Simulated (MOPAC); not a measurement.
**CH4FGa (SMILES [CH3][GaH][F]): PM6**

What is the adiabatic ionisation energy of CH4FGa at PM6? 

The results are computed with MOPAC 23.2.5.

6 further runs of the same task are left out: 1 that didn't finish, 5 set aside as unsound or not needed.

### 1 The system as given

CH4FGa has 7 atoms, charge 0, and is taken as a singlet. SMILES: `[CH3][GaH][F]`. All atoms were displaced at random from a relaxed shape. The run starts from this shape.

Bond lengths: C1–Ga2 1.945 Å, Ga2–F3 1.797 Å, C1–H4 1.106 Å, C1–H5 1.084 Å, C1–H6 1.095 Å, Ga2–H7 1.549 Å. Angles: C1–Ga2–F3 112.4°, C1–Ga2–H7 135.6°, F3–Ga2–H7 112.0°, Ga2–C1–H4 107.7°, Ga2–C1–H5 112.6°, Ga2–C1–H6 110.5°, H4–C1–H5 108.4°, H4–C1–H6 107.4°, H5–C1–H6 110.0°.

### 2 A structure relaxation at PM6

calc.mop reads:

```
PM6 GRADIENTS DISP MULLIK CYCLES=300 SINGLET GNORM=0.01 AUX(PRECISION=6) THREADS=1


C     -0.627074     0.664403    -0.192446
Ga     0.603718    -0.814077     0.092890
F      1.911018    -0.402408     1.255736
H     -1.462323     0.550753     0.523988
H     -0.163978     1.630389    -0.027961
H     -1.051561     0.620075    -1.201307
H      0.759120    -2.249130    -0.469300
```

Started as:

```bash
$ mopac calc.mop
```

calc.out:

```text
MOPAC v23.2.5
PM6 CALCULATION RESULTS
[...]
 *  GNORM      - EXIT WHEN GRADIENT NORM DROPS BELOW 0.010
[...]
           Empirical Formula: C H4 Ga F  =     7 atoms
      MOLECULAR POINT GROUP   :   C1
[...]
 CYCLE:     1 TIME:   0.000 TIME LEFT:  2.00D  GRAD.:    53.426 HEAT: -64.65275
[...]
 CYCLE:    61 TIME:   0.000 TIME LEFT:  2.00D  GRAD.:     0.038 HEAT: -66.57040
[...]
     SCF FIELD WAS ACHIEVED
[...]
                              SUM =        -66.57040 KCAL/MOL = FINAL HEAT OF FORMATION
          TOTAL ENERGY            =       -708.52346 EV
          ELECTRONIC ENERGY       =      -1423.80220 EV
          CORE-CORE REPULSION     =        715.27874 EV
          COSMO AREA              =         96.12 SQUARE ANGSTROMS
          COSMO VOLUME            =         78.91 CUBIC ANGSTROMS
          GRADIENT NORM           =          0.03837          =       0.01450 PER ATOM
          IONIZATION POTENTIAL    =         12.019946 EV
          HOMO LUMO ENERGIES (EV) =        -12.020 -0.307
          NO. OF FILLED LEVELS    =          9
          MOLECULAR WEIGHT        =        104.7760         POINT GROUP:  C1
[...]
                             CARTESIAN COORDINATES
   1    C       -0.612942763     0.641153226    -0.174234855
   2   Ga        0.633261675    -0.824753627     0.060582570
   3    F        1.818694062    -0.398639969     1.298069269
   4    H       -1.310917397     0.713553709     0.679503573
   5    H       -0.099686184     1.617819707    -0.221655858
   6    H       -1.220717010     0.543405800    -1.086159851
   7    H        0.818886999    -2.169983693    -0.524196486
           Empirical Formula: C H4 Ga F  =     7 atoms
      MOLECULAR POINT GROUP   :   C1
[...]
              NET ATOMIC CHARGES AND DIPOLE CONTRIBUTIONS
  ATOM NO.   TYPE          CHARGE      No. of ELECS.   s-Pop       p-Pop
    1          C          -0.556946        4.5569     1.08363     3.47332
    2         Ga           0.267587        2.7324     1.26784     1.46457
    3          F          -0.379228        7.3792     1.96518     5.41405
    4          H           0.182617        0.8174     0.81738
    5          H           0.183358        0.8166     0.81664
    6          H           0.172352        0.8276     0.82765
    7          H           0.130260        0.8697     0.86974
 DIPOLE           X         Y         Z       TOTAL
 POINT-CHG.    -2.595    -0.906    -2.647     3.816
 HYBRID         0.276     0.463     0.506     0.739
 SUM           -2.319    -0.444    -2.141     3.188
[...]
 * JOB ENDED NORMALLY *
[...]
```

It took 0.12 s on 1 thread of Arm Neoverse N1, shared host.

Step by step:

```
step  energy from the first frame kept (eV)  largest force (eV/Å)
   0                                 0.0000                1.3827
   3                                -0.0739                0.4473
   6                                -0.0801                0.0645
   9                                -0.0813                0.0471
  12                                -0.0819                0.0168
  15                                -0.0820                0.0105
  18                                -0.0821                0.0045
  21                                -0.0821                0.0064
  24                                -0.0821                0.0034
  27                                -0.0821                0.0028
  30                                -0.0822                0.0133
  33                                -0.0826                0.0189
  36                                -0.0827                0.0066
  39                                -0.0828                0.0098
  42                                -0.0831                0.0579
  45                                -0.0831                0.0287
  48                                -0.0832                0.0016
  51                                -0.0832                0.0011
  54                                -0.0832                0.0011
  57                                -0.0832                0.0010
  60                                -0.0832                0.0011
```

After the run. Bond lengths: C1–Ga2 1.938 Å, Ga2–F3 1.766 Å, C1–H4 1.105 Å, C1–H5 1.104 Å, C1–H6 1.100 Å, Ga2–H7 1.479 Å. Angles: C1–Ga2–F3 109.5°, C1–Ga2–H7 136.1°, F3–Ga2–H7 114.4°, Ga2–C1–H4 111.2°, Ga2–C1–H5 112.0°, Ga2–C1–H6 112.9°, H4–C1–H5 105.6°, H4–C1–H6 107.3°, H5–C1–H6 107.4°.

### 3 The doublet cation: a geometry optimisation at PM6

mol.mop reads:

```
CYCLES=300 UHF GNORM=0.05 DISP DOUBLET CHARGE=1 PM6 AUX(PRECISION=9) THREADS=1
CH4FGa charge 1

C     -0.612943 +1     0.641153 +1    -0.174235 +1
Ga     0.633262 +1    -0.824754 +1     0.060583 +1
F      1.818694 +1    -0.398640 +1     1.298069 +1
H     -1.310917 +1     0.713554 +1     0.679504 +1
H     -0.099686 +1     1.617820 +1    -0.221656 +1
H     -1.220717 +1     0.543406 +1    -1.086160 +1
H      0.818887 +1    -2.169984 +1    -0.524196 +1
```

Started as:

```bash
$ mopac mol.mop
```

mol.out:

```text
MOPAC v23.2.5
PM6 CALCULATION RESULTS
[...]
 *  GNORM      - EXIT WHEN GRADIENT NORM DROPS BELOW 0.050
[...]
           Empirical Formula: C H4 Ga F  =     7 atoms
      MOLECULAR POINT GROUP   :   C1
[...]
 CYCLE:     1 TIME:   0.000 TIME LEFT:  2.00D  GRAD.:   130.189 HEAT:  204.3344
[...]
 CYCLE:    67 TIME:   0.008 TIME LEFT:  2.00D  GRAD.:     0.032 HEAT:  182.8014
[...]
     SCF FIELD WAS ACHIEVED
[...]
                              SUM =        182.80140 KCAL/MOL = FINAL HEAT OF FORMATION
          TOTAL ENERGY            =       -697.70967 EV
          ELECTRONIC ENERGY       =      -1404.07886 EV
          CORE-CORE REPULSION     =        706.36919 EV
          COSMO AREA              =         99.38 SQUARE ANGSTROMS
          COSMO VOLUME            =         83.41 CUBIC ANGSTROMS
          GRADIENT NORM           =          0.03220          =       0.01217 PER ATOM
          IONIZATION POTENTIAL    =         17.283101 EV
          ALPHA SOMO LUMO (EV)    =        -17.283 -6.535
          BETA  SOMO LUMO (EV)    =        -19.511 -9.015
          NO. OF ALPHA ELECTRONS  =          9
          NO. OF BETA  ELECTRONS  =          8
          MOLECULAR WEIGHT        =        104.7760         POINT GROUP:  Cs
[...]
                             CARTESIAN COORDINATES
   1    C       -0.699998292     0.757405640    -0.202336622
   2   Ga        0.762866643    -0.943492521     0.082606363
   3    F        1.693747537    -0.274834484     1.369111967
   4    H       -1.117298185     0.703867227     0.816388726
   5    H        0.066888230     1.511597102    -0.443073802
   6    H       -1.405751900     0.536570048    -1.007622276
   7    H        0.408672370    -1.998403873    -0.912821119
           Empirical Formula: C H4 Ga F  =     7 atoms
      MOLECULAR POINT GROUP   :   Cs
[...]
              NET ATOMIC CHARGES AND DIPOLE CONTRIBUTIONS
  ATOM NO.   TYPE          CHARGE      No. of ELECS.   s-Pop       p-Pop
    1          C          -0.337737        4.3377     1.18630     3.15144
    2         Ga           0.593567        2.4064     1.32802     1.07841
    3          F          -0.148650        7.1487     1.96905     5.17960
    4          H           0.215879        0.7841     0.78412
    5          H           0.215988        0.7840     0.78401
    6          H           0.206049        0.7940     0.79395
    7          H           0.254905        0.7451     0.74510
 DIPOLE           X         Y         Z       TOTAL
 POINT-CHG.    -3.313    -0.536    -3.415     4.788
 HYBRID         0.165     0.687     0.589     0.920
 SUM           -3.147     0.151    -2.827     4.233
[...]
                    (S**2)  =    0.754318
[...]
 * JOB ENDED NORMALLY *
[...]
```

Wall time 0.16 s (1 thread of Arm Neoverse N1, shared host).

Steps, from the record of the run:

```
step  energy from the first frame kept (eV)  largest force (eV/Å)
   0                                 0.0000                3.7365
   3                                -0.6708                2.2898
   6                                -0.8014                0.6492
   9                                -0.8862                0.3604
  12                                -0.9183                0.3166
  15                                -0.9266                0.0334
  18                                -0.9285                0.0639
  21                                -0.9297                0.0547
  24                                -0.9311                0.0223
  27                                -0.9313                0.0241
  30                                -0.9319                0.0387
  33                                -0.9324                0.0056
  36                                -0.9324                0.0072
  39                                -0.9325                0.0170
  42                                -0.9328                0.0833
  45                                -0.9333                0.0210
  48                                -0.9335                0.0095
  51                                -0.9336                0.0119
  54                                -0.9336                0.0054
  57                                -0.9337                0.0060
  60                                -0.9337                0.0272
  63                                -0.9338                0.0026
  66                                -0.9338                0.0008
```

After the run. Bond lengths: C1–Ga2 2.261 Å, Ga2–F3 1.723 Å, C1–H4 1.102 Å, C1–H5 1.102 Å, C1–H6 1.093 Å, Ga2–H7 1.493 Å. Angles: C1–Ga2–F3 98.7°, C1–Ga2–H7 107.1°, F3–Ga2–H7 154.2°, Ga2–C1–H4 95.3°, Ga2–C1–H5 95.3°, Ga2–C1–H6 111.0°, H4–C1–H5 119.9°, H4–C1–H6 115.2°, H5–C1–H6 115.2°.

### 4 What came out

At PM6:

| quantity | value |
| --- | --- |
| run 1, PM6: total energy at the end | -26.03776 Eh |
| run 1, PM6: dipole moment | 3.19 D |
| run 1, PM6: HOMO energy | -12.02 eV |
| run 1, PM6: LUMO energy | -0.31 eV |
| run 1, PM6: HOMO–LUMO gap | 11.71 eV |
| run 1, PM6: heat of formation | -66.6 kcal/mol |
| doublet cation: total energy at the end | -25.64036 Eh |
| doublet cation: HOMO energy (over α and β) | -17.28 eV |
| doublet cation: LUMO energy (over α and β) | -9.02 eV |
| doublet cation: heat of formation | 182.8 kcal/mol |
| doublet cation: ⟨S²⟩ | 0.754 |
| adiabatic ionisation energy (to the doublet cation, no zero-point term) | 10.814 eV |

**Reading.** The adiabatic ionisation energy (to the doublet cation, no zero-point term) is 10.81 eV (1043 kJ/mol). The optimisation (run 1, PM6) took 60 steps and changed the energy by -0.083 eV. The optimisation (doublet cation) took 66 steps and changed the energy by -0.934 eV.
